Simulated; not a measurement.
# V3Au: one candidate structure

Where does V3Au go from the start given, BiF3 (D0_3) type (Fm-3m, No. 225)?

Computed with an electronic-structure code (DFT PBE, scalar-relativistic, plane waves, PAW, unless a step's input says otherwise).

## (1) The system as given

It takes space group Fm-3m (No. 225, cubic). The conventional cell has a = 6.254 Å, b = 6.254 Å, c = 6.254 Å, α = 90.00°, β = 90.00°, γ = 90.00°. Around V (site symmetry m-3m) lie 8 V at 2.71 Å. Around V (site symmetry -43m) lie 4 V at 2.71 Å and 4 Au at 2.71 Å. Au (site symmetry m-3m) has 8 V at 2.71 Å as nearest neighbours.

Coordinates:

```
CELL_PARAMETERS angstrom
0.00000 3.12698 3.12698
3.12698 0.00000 3.12698
3.12698 3.12698 0.00000
ATOMIC_POSITIONS crystal
V 0.50000 0.50000 0.50000
V 0.25000 0.25000 0.25000
V 0.75000 0.75000 0.75000
Au 0.00000 0.00000 0.00000
```

## (2) Quick check of gap, pressure and forces

File input.yaml:

```yaml
crystal:
  lattice:
    - [0.0, 3.126979135, 3.126979135]
    - [3.126979135, 0.0, 3.126979135]
    - [3.126979135, 3.126979135, 0.0]
  atoms:
    - { symbol: V, position: [0.5, 0.5, 0.5], spin: 2.0 }
    - { symbol: V, position: [0.25, 0.25, 0.25], spin: 2.0 }
    - { symbol: V, position: [0.75, 0.75, 0.75], spin: 2.0 }
    - { symbol: Au, position: [0.0, 0.0, 0.0] }
basis:
  ecutwfc: 420
kpoints:
  mp_grid: { grid: [6, 6, 6] }
hamiltonian:
  xc: pbe
scf:
  occupations: { method: gaussian, width: 0.1 }
  lower_state_search: "off"
output:
  forces: true
  stress: true
  eigenvalues: true
  populations: true
magnetization:
  spin_polarized: true
```

Launch:

```
$ dft run input.yaml --threads 1 --pin off --max-ram 2560MiB --backend cpu --events-out ev --progress --plain --runs-dir out
```

Output, cut to the lines that bear on the results:

```text
Warning: RAYON_NUM_THREADS=1 ignored (pool sized by the plan → 1); use --threads N
[...]
Pseudopotentials: kind: paw
Pseudopotential: V, paw, valence charge 13, recommended cutoff 420 eV (normal), V.paw
Pseudopotential: Au, paw, valence charge 19, recommended cutoff 420 eV (normal), Au.paw
Functional definition: PBE
[...]
Crystal: 4 atoms, lattice volume = 61.151 Å³
Basis set: ecut = 420 eV, 1243 PW (Γ), exchange–correlation on 60×60×60 points (8 copies of the dense FFT grid, shifted against one another)
Bands: 39, of which v1, the nominal top of the filled ones, is band 29 counted from 1 (28 counted from 0)
Symmetry: 48 space group operations
Space group: Fm-3m (ITA 225), of the structure as read, at distance tolerance 3.9e-5 Å
[...]
Fermi energy:    16.951451 eV
[...]
--- Forces (eV/Å), atoms counted from 1 ---
  atom   1  V      0.00000000    -0.00000000     0.00000000
  atom   2  V      0.00000000    -0.00000000    -0.00000000
  atom   3  V     -0.00000000    -0.00000000     0.00000000
  atom   4  Au    -0.00000000     0.00000000     0.00000000
[...]
--- Stress (GPa, compression-positive) ---
       -7.307092       0.000000      -0.000000
        0.000000      -7.307092       0.000000
       -0.000000       0.000000      -7.307092
  P = ⅓ Tr σ = -7.3071 GPa (-73.071 kbar)
--- Band table (eV; the first three rows and the last of 32) ---
[...]
--- Löwdin populations: 4 sites ---
  site symbol       q [e]    m [muB]
     0      V     12.9737    -0.5556
     1      V     12.8269     0.9334
     2      V     12.8269     0.9334
     3     Au     18.5825     0.0700
  spilling = 0.013622 (of n_electrons = 58.000000)
```

Run time: 13 s. Hardware: 1 thread of Arm Neoverse V2, shared host; peak memory 0.36 GiB.

By site:

```csv
atom,moment in the atom's sphere (μB),Löwdin electrons
V1,-0.44,12.97
V2,0.78,12.83
V3,0.78,12.83
Au4,0.10,18.58
```

The Löwdin counts miss 0.79 of the 58 electrons, which the atomic orbitals do not span, so they are no charges.

Read-out: pressure -7.3 GPa, largest force 0.00 eV/Å, gap on this mesh none (metal). Stress or forces are large, so a loose relaxation on a coarse mesh comes first.

## (3) A loose first relaxation

File input.yaml:

```yaml
crystal:
  lattice:
    - [0.0, 3.126979135, 3.126979135]
    - [3.126979135, 0.0, 3.126979135]
    - [3.126979135, 3.126979135, 0.0]
  atoms:
    - { symbol: V, position: [0.5, 0.5, 0.5], spin: -0.48 }
    - { symbol: V, position: [0.25, 0.25, 0.25], spin: 0.86 }
    - { symbol: V, position: [0.75, 0.75, 0.75], spin: 0.86 }
    - { symbol: Au, position: [0.0, 0.0, 0.0], spin: 0.11 }
basis:
  ecutwfc: 420
kpoints:
  mp_grid: { grid: [6, 6, 6] }
hamiltonian:
  xc: pbe
scf:
  occupations: { method: gaussian, width: 0.1 }
  lower_state_search: "off"
output:
  forces: true
  stress: true
  eigenvalues: true
  populations: true
magnetization:
  spin_polarized: true
relax:
  adjacent_minimum: "off"
  f_tol: 0.04
  max_steps: 70
  cell: { stress_tol: 0.4 }
```

Launch:

```
$ dft run input.yaml --threads 1 --pin off --max-ram 2560MiB --backend cpu --events-out ev --progress --plain --runs-dir out
```

Output:

```text
Warning: RAYON_NUM_THREADS=1 ignored (pool sized by the plan → 1); use --threads N
Engine: dft, aarch64-unknown-linux-gnu
Pseudopotentials: kind: paw
Pseudopotential: V, paw, valence charge 13, recommended cutoff 420 eV (normal), V.paw
Pseudopotential: Au, paw, valence charge 19, recommended cutoff 420 eV (normal), Au.paw
Functional definition: PBE
  parameter kappa = 0.804
  parameter beta = 0.06672455060314922
  exchange = pbe_x(kappa = kappa, mu = beta*pi^2/3)
  correlation = pbe_c(beta = beta)
Crystal: 4 atoms, lattice volume = 61.151 Å³
Basis set: ecut = 420 eV, 1243 PW (Γ), exchange–correlation on 60×60×60 points (8 copies of the dense FFT grid, shifted against one another)
Bands: 37, of which v1, the nominal top of the filled ones, is band 29 counted from 1 (28 counted from 0)
Symmetry: 48 space group operations
Space group: Fm-3m (ITA 225), of the structure as read, at distance tolerance 3.9e-5 Å
Magnetic group: BNS 225.116 (UNI 1618), of the structure as read, at distance tolerance 3.9e-5 Å
k-points: 16 of 216
Non-local potential: V, projectors of the file, l = 0: 3, l = 1: 2, l = 2: 3, l = 3: 1
Non-local potential: Au, projectors of the file, l = 0: 3, l = 1: 2, l = 2: 2, l = 3: 1
PAW form: soft (Blöchl's): semilocal exchange-correlation on the pseudo side does not see the compensation charge
PAW one-centre angular grid: V, 590 points (default); XC on 64 Gauss nodes
PAW one-centre angular grid: Au, 590 points (default); XC on 64 Gauss nodes
Initial density: superposition of atomic densities (chi_scale 0.1, normalization cell, long waves kept (reshape's long-wave potential 0.00 eV rms))
Starting moments: Σ|m| = 2.31 μB on 4 of 4 sites
Initial wavefunctions: pseudopotential atomic-orbital guess
Functional: x = pbe(κ = 0.804, μ = 0.2195149727645171), c = pbe(β = 0.06672455060314922)
SCF iter   1: F=—  HF=-21906.106572 eV  |F-HF|=—  |Δ(HF+E_count)|=         —  Δρ=2.32e-1 (↑2.32e-1 ↓2.24e-1)  dr2=2.53e2  dr2_m=1.14e-1  M=0.796 μB ∫|m|=1.879 μB  β_m=0.30  ethr=3.10e-3  ⟨swp⟩=3.6  Hψ=3534  notcnv=0
preconditioner: auto → Kerker (q_TF=auto, 2.704 Å⁻¹)  [metal: Δε(μ)=0.026 eV  Ē_g=3.451 eV  σ=0.100 eV  W_gap=0.14  n_scr=14 (ndim 8)  ℏωp=24.2 eV  f_vac=0.000  D(μ)=7.80/eV (n_scr^D=112)]
spin=Collinear: Kerker preconditioning applied to the charge; magnetization (m = ρ↑ − ρ↓) channel mixes plain (no charge-response kernel on spin).
SCF iter   2: F=—  HF=-21886.979556 eV  |F-HF|=—  |Δ(HF+E_count)|=    1.91e1  Δρ=5.38e-2 (↑5.38e-2 ↓5.18e-2)  dr2=4.62e0  dr2_m=1.60e-1  M=0.986 μB ∫|m|=1.550 μB  β_m=0.30  ethr=3.10e-3  ⟨swp⟩=4.0  Hψ=3313  notcnv=0  defer=35
SCF iter   3: F=—  HF=-21886.218492 eV  |F-HF|=—  |Δ(HF+E_count)|=   7.61e-1  Δρ=3.60e-2 (↑3.60e-2 ↓2.23e-2)  dr2=1.73e0  dr2_m=7.08e-2  M=0.978 μB ∫|m|=1.630 μB  β_m=0.30  ethr=3.10e-3  ⟨swp⟩=2.2  Hψ=2262  notcnv=0  defer=51
SCF iter   4: F=—  HF=-21886.070150 eV  |F-HF|=—  |Δ(HF+E_count)|=   1.48e-1  Δρ=2.10e-2 (↑1.74e-2 ↓2.10e-2)  dr2=7.18e-1  dr2_m=1.47e-2  M=1.131 μB ∫|m|=1.752 μB  β_m=0.30  ethr=2.99e-3  ⟨swp⟩=2.1  Hψ=1576  notcnv=0  defer=59
SCF iter   5: F=—  HF=-21886.040319 eV  |F-HF|=—  |Δ(HF+E_count)|=   2.98e-2  Δρ=8.61e-3 (↑7.88e-3 ↓8.61e-3)  dr2=1.80e-1  dr2_m=3.54e-3  M=1.136 μB ∫|m|=1.820 μB  β_m=1.00  ethr=1.24e-3  ⟨swp⟩=2.5  Hψ=2300  notcnv=0  defer=59
SCF iter   6: F=—  HF=-21886.050609 eV  |F-HF|=—  |Δ(HF+E_count)|=   1.03e-2  Δρ=1.01e-2 (↑8.65e-3 ↓1.01e-2)  dr2=3.08e-1  dr2_m=4.40e-4  M=1.160 μB ∫|m|=1.817 μB  β_m=0.30  ethr=3.11e-4  ⟨swp⟩=2.3  Hψ=2457  notcnv=0  defer=57
SCF iter   7: F=—  HF=-21886.025749 eV  |F-HF|=—  |Δ(HF+E_count)|=   2.49e-2  Δρ=2.52e-3 (↑2.52e-3 ↓2.27e-3)  dr2=1.47e-2  dr2_m=8.72e-5  M=1.148 μB ∫|m|=1.832 μB  β_m=0.30  ethr=3.11e-4  ⟨swp⟩=2.2  Hψ=1535  notcnv=0  defer=56
SCF iter   8: F=—  HF=-21886.025537 eV  |F-HF|=—  |Δ(HF+E_count)|=   2.11e-4  Δρ=2.18e-3 (↑2.18e-3 ↓1.19e-3)  dr2=8.18e-3  dr2_m=3.15e-4  M=1.181 μB ∫|m|=1.867 μB  β_m=1.00  ethr=2.54e-5  ⟨swp⟩=2.0  Hψ=2095  notcnv=0  defer=56
SCF iter   9: F=—  HF=-21886.025370 eV  |F-HF|=—  |Δ(HF+E_count)|=   1.68e-4  Δρ=9.85e-4 (↑9.85e-4 ↓9.54e-4)  dr2=3.02e-3  dr2_m=1.30e-4  M=1.196 μB ∫|m|=1.894 μB  β_m=1.00  ethr=1.41e-5  ⟨swp⟩=1.4  Hψ=1293  notcnv=0  defer=55
SCF iter  10: F=—  HF=-21886.024870 eV  |F-HF|=—  |Δ(HF+E_count)|=   5.00e-4  Δρ=2.27e-4 (↑2.27e-4 ↓1.93e-4)  dr2=7.14e-6  dr2_m=2.02e-5  M=1.201 μB ∫|m|=1.904 μB  β_m=0.30  ethr=5.21e-6  ⟨swp⟩=2.0  Hψ=1542  notcnv=0  defer=55
SCF iter  11: F=—  HF=-21886.024924 eV  |F-HF|=—  |Δ(HF+E_count)|=   5.35e-5  Δρ=2.66e-4 (↑2.21e-4 ↓2.66e-4)  dr2=9.78e-6  dr2_m=3.05e-5  M=1.203 μB ∫|m|=1.909 μB  β_m=0.30  ethr=1.23e-8  ⟨swp⟩=2.0  Hψ=2023  notcnv=0  defer=55
SCF iter  12: F=—  HF=-21886.024961 eV  |F-HF|=—  |Δ(HF+E_count)|=   3.75e-5  Δρ=2.55e-4 (↑2.55e-4 ↓2.51e-4)  dr2=3.60e-6  dr2_m=3.52e-5  M=1.206 μB ∫|m|=1.913 μB  β_m=1.00  ethr=1.23e-8  ⟨swp⟩=2.0  Hψ=2074  notcnv=0  defer=55
SCF iter  13: F=—  HF=-21886.024978 eV  |F-HF|=—  |Δ(HF+E_count)|=   1.72e-5  Δρ=2.32e-4 (↑2.32e-4 ↓1.92e-4)  dr2=1.59e-6  dr2_m=2.52e-5  M=1.212 μB ∫|m|=1.924 μB  β_m=1.00  ethr=6.21e-9  ⟨swp⟩=2.6  Hψ=2163  notcnv=0  defer=55
SCF iter  14: F=—  HF=-21886.024998 eV  |F-HF|=—  |Δ(HF+E_count)|=   1.95e-5  Δρ=2.09e-4 (↑2.09e-4 ↓1.63e-4)  dr2=2.02e-6  dr2_m=1.94e-5  M=1.217 μB ∫|m|=1.933 μB  β_m=1.00  ethr=2.75e-9  ⟨swp⟩=2.4  Hψ=1609  notcnv=0  defer=55
SCF iter  15: F=—  HF=-21886.025020 eV  |F-HF|=—  |Δ(HF+E_count)|=   2.21e-5  Δρ=1.70e-4 (↑1.60e-4 ↓1.70e-4)  dr2=5.60e-7  dr2_m=1.51e-5  M=1.222 μB ∫|m|=1.942 μB  β_m=0.30  ethr=2.75e-9  ⟨swp⟩=2.4  Hψ=1951  notcnv=0  defer=55
Mixer restart at iter 15: flushing history
spin-set hold released at iteration 15 (site moments' squared step at or under half its running peak, from the soft ceiling on): the magnetisation degrees of freedom join the quasi-Newton model from the next iteration; the mixer history was flushed
SCF iter  16: F=—  HF=-21886.025051 eV  |F-HF|=—  |Δ(HF+E_count)|=   3.11e-5  Δρ=2.31e-4 (↑2.31e-4 ↓2.08e-4)  dr2=5.80e-7  dr2_m=2.70e-5  M=1.225 μB ∫|m|=1.947 μB  β_m=0.65  ethr=9.65e-10  ⟨swp⟩=2.3  Hψ=2058  notcnv=0  defer=55
SCF iter  17: F=—  HF=-21886.025108 eV  |F-HF|=—  |Δ(HF+E_count)|=   5.68e-5  Δρ=3.79e-4 (↑2.37e-4 ↓3.79e-4)  dr2=2.45e-5  dr2_m=5.22e-5  M=1.233 μB ∫|m|=1.962 μB  β_m=0.82  ethr=9.65e-10  ⟨swp⟩=3.0  Hψ=2214  notcnv=0  defer=55
SCF iter  18: F=—  HF=-21886.025152 eV  |F-HF|=—  |Δ(HF+E_count)|=   4.44e-5  Δρ=5.20e-4 (↑5.20e-4 ↓2.09e-4)  dr2=1.24e-4  dr2_m=6.82e-5  M=1.243 μB ∫|m|=1.979 μB  β_m=0.05  ethr=9.65e-10  ⟨swp⟩=3.0  Hψ=2262  notcnv=0  defer=55
SCF iter  19: F=—  HF=-21886.025159 eV  |F-HF|=—  |Δ(HF+E_count)|=   6.54e-6  Δρ=2.99e-4 (↑2.87e-4 ↓2.99e-4)  dr2=3.92e-7  dr2_m=4.80e-5  M=1.245 μB ∫|m|=1.985 μB  β_m=0.02  ethr=9.65e-10  ⟨swp⟩=2.8  Hψ=2151  notcnv=0  defer=55
SCF iter  20: F=—  HF=-21886.025211 eV  |F-HF|=—  |Δ(HF+E_count)|=   5.26e-5  Δρ=3.27e-4 (↑2.51e-4 ↓3.27e-4)  dr2=2.81e-5  dr2_m=4.07e-5  M=1.255 μB ∫|m|=2.003 μB  β_m=0.03  ethr=6.76e-10  ⟨swp⟩=3.1  Hψ=2493  notcnv=0  defer=55
SCF iter  21: F=—  HF=-21886.025257 eV  |F-HF|=—  |Δ(HF+E_count)|=   4.57e-5  Δρ=2.50e-4 (↑2.20e-4 ↓2.50e-4)  dr2=8.91e-6  dr2_m=2.78e-5  M=1.269 μB ∫|m|=2.032 μB  β_m=0.12  ethr=6.76e-10  ⟨swp⟩=3.2  Hψ=2392  notcnv=0  defer=55
SCF iter  22: F=—  HF=-21886.025435 eV  |F-HF|=—  |Δ(HF+E_count)|=   1.78e-4  Δρ=2.32e-4 (↑2.26e-4 ↓2.32e-4)  dr2=4.26e-6  dr2_m=2.72e-5  M=1.317 μB ∫|m|=2.122 μB  β_m=0.64  ethr=6.76e-10  ⟨swp⟩=4.3  Hψ=2749  notcnv=0  defer=55
SCF iter  23: F=—  HF=-21886.025684 eV  |F-HF|=—  |Δ(HF+E_count)|=   2.49e-4  Δρ=1.30e-4 (↑1.30e-4 ↓8.81e-5)  dr2=1.62e-6  dr2_m=6.10e-6  M=1.410 μB ∫|m|=2.302 μB  β_m=0.82  ethr=6.76e-10  ⟨swp⟩=5.4  Hψ=3663  notcnv=0  defer=55
SCF iter  24: F=—  HF=-21886.025693 eV  |F-HF|=—  |Δ(HF+E_count)|=   8.71e-6  Δρ=7.41e-5 (↑5.19e-5 ↓7.41e-5)  dr2=2.14e-6  dr2_m=1.92e-6  M=1.412 μB ∫|m|=2.311 μB  β_m=0.91  ethr=6.76e-10  ⟨swp⟩=3.0  Hψ=2339  notcnv=0  defer=55
SCF iter  25: F=—  HF=-21886.025698 eV  |F-HF|=—  |Δ(HF+E_count)|=   5.17e-6  Δρ=5.08e-5 (↑5.08e-5 ↓2.36e-5)  dr2=6.13e-7  dr2_m=6.78e-7  M=1.423 μB ∫|m|=2.338 μB  β_m=0.85  ethr=6.76e-10  ⟨swp⟩=3.2  Hψ=2510  notcnv=0  defer=55
iter 26 did not close the SCF: its close was put off for a magnetic moment that had not settled (scf_convergence_deferred on its scf_iter line)
SCF iter  26: F=-21886.025698 eV  HF=-21886.025698 eV  |F-HF|=6.03e-8  |Δ(HF+E_count)|=   2.80e-7  Δρ=9.36e-6 (↑9.36e-6 ↓5.90e-6)  dr2=7.53e-8  dr2_m=2.11e-8  M=1.421 μB ∫|m|=2.336 μB  β_m=0.92  ethr=1.72e-10  ⟨swp⟩=7.1  Hψ=5239  notcnv=0
iter 27 did not close the SCF: its close was put off until two iterations running show no level that it waits for move by more than its bar (scf_convergence_deferred on its scf_iter line)
SCF iter  27: F=-21886.025698 eV  HF=-21886.025698 eV  |F-HF|=4.62e-9  |Δ(HF+E_count)|=   2.05e-8  Δρ=2.52e-6 (↑2.50e-6 ↓2.52e-6)  dr2=7.57e-9  dr2_m=2.22e-9  M=1.421 μB ∫|m|=2.336 μB  β_m=0.96  ethr=1.30e-10  ⟨swp⟩=2.0  Hψ=3264  notcnv=0
iter 28 did not close the SCF: its close was put off until two iterations running show no level that it waits for move by more than its bar (scf_convergence_deferred on its scf_iter line)
SCF iter  28: F=-21886.025698 eV  HF=-21886.025698 eV  |F-HF|=8.77e-10  |Δ(HF+E_count)|=   4.01e-9  Δρ=8.79e-7 (↑7.06e-7 ↓8.79e-7)  dr2=1.17e-9  dr2_m=1.51e-10  M=1.421 μB ∫|m|=2.336 μB  β_m=0.98  ethr=1.30e-11  ⟨swp⟩=1.0  Hψ=2858  notcnv=0
SCF iter  29: F=-21886.025698 eV  HF=-21886.025698 eV  |F-HF|=1.31e-10  |Δ(HF+E_count)|=  4.47e-10  Δρ=2.25e-7 (↑2.25e-7 ↓1.84e-7)  dr2=1.35e-10  dr2_m=2.71e-12  M=1.421 μB ∫|m|=2.336 μB  ethr=2.02e-12  ⟨swp⟩=1.0  Hψ=2869  notcnv=0
SCF 1 converged in 29 iterations: F = -21886.025698 eV  dr2 = 1.35e-10
relax step   1: F+E_penalty+E_count = -21886.02569813 eV  Δ(F+E_penalty+E_count) = +0.000e0 eV  max|allowed force component| = 4.626e-17 eV/Å  Δτ_max = 0.0000 Å  P = -7.307 GPa  Ω = 61.151 Å³  (29 SCF iters, dr2 threshold 1.00e-7 eV, accepted)
[... 30 lines left out ...]
relax step   2: F+E_penalty+E_count = -21886.07947799 eV  Δ(F+E_penalty+E_count) = -5.378e-2 eV  max|allowed force component| = 3.192e-16 eV/Å  Δτ_max = 0.0000 Å  P = +5.998 GPa  Ω = 56.359 Å³  energy of the carried Pulay correction = +2.007e-3 eV  (18 SCF iters, dr2 threshold 4.00e-7 eV, accepted)
[... 26 lines left out ...]
relax step   3: F+E_penalty+E_count = -21886.10962799 eV  Δ(F+E_penalty+E_count) = -3.015e-2 eV  max|allowed force component| = 3.076e-16 eV/Å  Δτ_max = 0.0000 Å  P = -0.954 GPa  Ω = 58.423 Å³  energy of the carried Pulay correction = +1.123e-3 eV  (15 SCF iters, dr2 threshold 4.00e-7 eV, accepted)
[... 22 lines left out ...]
relax step   4: F+E_penalty+E_count = -21886.11068426 eV  Δ(F+E_penalty+E_count) = -1.056e-3 eV  max|allowed force component| = 2.845e-16 eV/Å  Δτ_max = 0.0000 Å  P = +0.043 GPa  Ω = 58.101 Å³  energy of the carried Pulay correction = +1.259e-3 eV  (11 SCF iters, dr2 threshold 4.00e-7 eV, accepted)
[... 13 lines left out ...]
relax step   5: F+E_penalty+E_count = -21886.10931567 eV  Δ(F+E_penalty+E_count) = +1.369e-3 eV  max|allowed force component| = 2.706e-16 eV/Å  Δτ_max = 0.0000 Å  P = +0.056 GPa  Ω = 58.101 Å³  stress off target by 5.57e-2 GPa  SCF on the basis re-selected at this cell (its energy is not comparable with the rows above)  (7 SCF iters)
basis re-selected at this cell: Δ(F+E_penalty+E_count) = +1.369e-3 eV, ΔP = +0.013 GPa vs the last step (what re-selecting the basis moved, of the pressure what is left beyond the Pulay correction that the steps carried, after the strain that the cell walked since its last selection, with what the two solves' SCF thresholds leave and, on support functions, any second-order correction that the steps lacked; it is no measure of the basis error at this ecutwfc). This SCF's stress stands 5.57e-2 GPa from its target on what of the cell is left free (relax.cell.stress_tol is 4.00e-1 GPa) and its largest allowed force component is 2.71e-16 eV/Å (relax.f_tol is 4.00e-2 eV/Å): within both
SCF converged after 7 iterations
Magnetization: 0.0000 μB (29.0000 up, 29.0000 down)
Absolute magnetization: 0.0000 μB (∫|ρ↑−ρ↓|, with the PAW one-centre terms)
Spin contamination: 0.0000 ħ² per cell (⟨S²⟩ above its minimum at these occupations)
Per-site moments (μB) at R_I (Å): [(-1.4326790596276037e-5, 1.0981777158234796), (1.2949829451710064e-5, 1.0981777158234796), (1.2949829451697907e-5, 1.0981777158234793), (1.008575557277507e-6, 1.0981777158234793)]
Free energy (F): -21886.109316 eV
Harris-Foulkes:  -21886.109316 eV  (|F-HF|=4.37e-11)
Internal energy: -21886.075683 eV  (E = F + TS)
E sigma→0 (E₀):  -21886.092499 eV
Entropy (-TS):   -0.033633 eV (-8.408 meV/atom)
Fermi energy:    18.034646 eV
--- Per-component energies (eV) ---
  E_band       = -669.222593
  E_kinetic    = 1609.722533
  E_local      = -4475.600993  (includes V_loc(G=0)·N_el)
  E_nonlocal   = -66.266108
  E_hartree    = 1992.767438
  E_xc         = -619.942100
  E_vxc        = -772.206088  (∫ρ·V_xc dr)
  E_paw        = -13041.989600  (= ΣΔE_a)
  E_vpaw       = -950.408782  (= ΣTr[D̂ρ^β])
  E_aug_tail   = 0.002084  (compensation charges beyond the density's cutoff)
  E_ewald      = -7284.768937
  E_smearing   = -0.033633  (= −TS)
  E_closure    = 0.000000  (closes the sum)
  Σ components = -21886.109316   (vs F -21886.109316, Δ=0.00e0)
--- Forces (eV/Å), atoms counted from 1 ---
  atom   1  V      0.00000000    -0.00000000     0.00000000
  atom   2  V     -0.00000000     0.00000000     0.00000000
  atom   3  V     -0.00000000    -0.00000000    -0.00000000
  atom   4  Au     0.00000000    -0.00000000     0.00000000
  max |Σ_I F_I| component: 4.63e-17 eV/Å
--- Stress (GPa, compression-positive) ---
        0.055706       0.000000       0.000000
        0.000000       0.055706      -0.000000
        0.000000       0.000000       0.055706
  P = ⅓ Tr σ = 0.0557 GPa (0.557 kbar)
--- Band table (eV; the first three rows and the last of 32) ---
  k-point 0 ↑: bands = ["-88.6277", "-46.2224", "-46.1749", "-45.6491", "-40.0138", "-40.0138", "-40.0138", "-20.0940", "-20.0940", "-20.0940", "-20.0463", "-20.0463", "-20.0463", "-19.4732", "-19.4732", "-19.4732", "9.6900", "12.1297", "12.1297", "12.4437", "12.4437", "12.4437", "16.1716", "16.1716", "16.1716", "17.4556", "17.4556", "17.5807", "17.5807", "17.5807", "20.0376", "20.0376", "20.1493", "20.1493", "20.3990", "20.3990", "20.3990"]
[... 3 lines left out ...]
--- Relaxed structure (4 steps of the walk, 4 accepted, 1 SCFs on fresh bases) ---
  F+E_penalty+E_count = -21886.10931567 eV   max|allowed force component| = 2.706e-16 eV/Å   (the final SCF, on the basis selected at the relaxed cell)
  cell:  # Å, volume = 58.1011 Å³
    - [1.082766556812912e-33, 3.0741003629029544, 3.0741003629029544]
    - [3.0741003629029544, 2.5476860341878894e-35, 3.0741003629029544]
    - [3.0741003629029544, 3.0741003629029544, -2.1464254688572672e-33]
  atoms:
    - { symbol: V, position: [0.5, 0.5, 0.5] }
    - { symbol: V, position: [0.25, 0.25, 0.25] }
    - { symbol: V, position: [0.7500000000000001, 0.7500000000000001, 0.7500000000000001] }
    - { symbol: Au, position: [1.683500586482323e-33, -1.4875008516581476e-33, 1.8465195966966526e-35] }
--- Löwdin populations: 4 sites ---
  site symbol       q [e]    m [muB]
     0      V     12.9906    -0.0000
     1      V     12.8468     0.0000
     2      V     12.8468     0.0000
     3     Au     18.5411     0.0000
  spilling = 0.013358 (of n_electrons = 58.000000)
```

Run time: 41 s. Hardware: 1 thread of Arm Neoverse V2, shared host; peak memory 0.38 GiB.

Relaxation path:

```
step  E - E(step 1) (eV/cell)  largest force component (eV/Å)  pressure (GPa)  volume (Å³)
   1                   0.0000                          0.0000           -7.31        61.15
   2                  -0.0538                          0.0000            6.00        56.36
   3                  -0.0839                          0.0000           -0.95        58.42
   4                  -0.0850                          0.0000            0.04        58.10
   5                  -0.0836                          0.0000            0.06        58.10
```

Step 1 is the start. Step 5 repeats the geometry before it on a plane-wave basis chosen anew for that cell, so its energy need not be comparable with the rows above.

Lengths and angles in the start's conventional setting:

|  | before | after | change |
| --- | --- | --- | --- |
| a (Å) | 6.254 | 6.148 | -1.7 % |
| b (Å) | 6.254 | 6.148 | -1.7 % |
| c (Å) | 6.254 | 6.148 | -1.7 % |
| volume (Å³/atom) | 15.29 | 14.53 | -5.0 % |
| shortest distance (Å) | 2.708 | 2.662 | -1.7 % |
| space group (0.01 Å) | Fm-3m | Fm-3m | same |

The run keeps the 48 symmetry operations of the start, so it could not have lowered the symmetry.

Site by site:

```csv
atom,Löwdin electrons
V1,12.99
V2,12.85
V3,12.85
Au4,18.54
```

The Löwdin counts miss 0.77 of the 58 electrons, which the atomic orbitals do not span, so they are no charges.

[end of part 1 of 2]
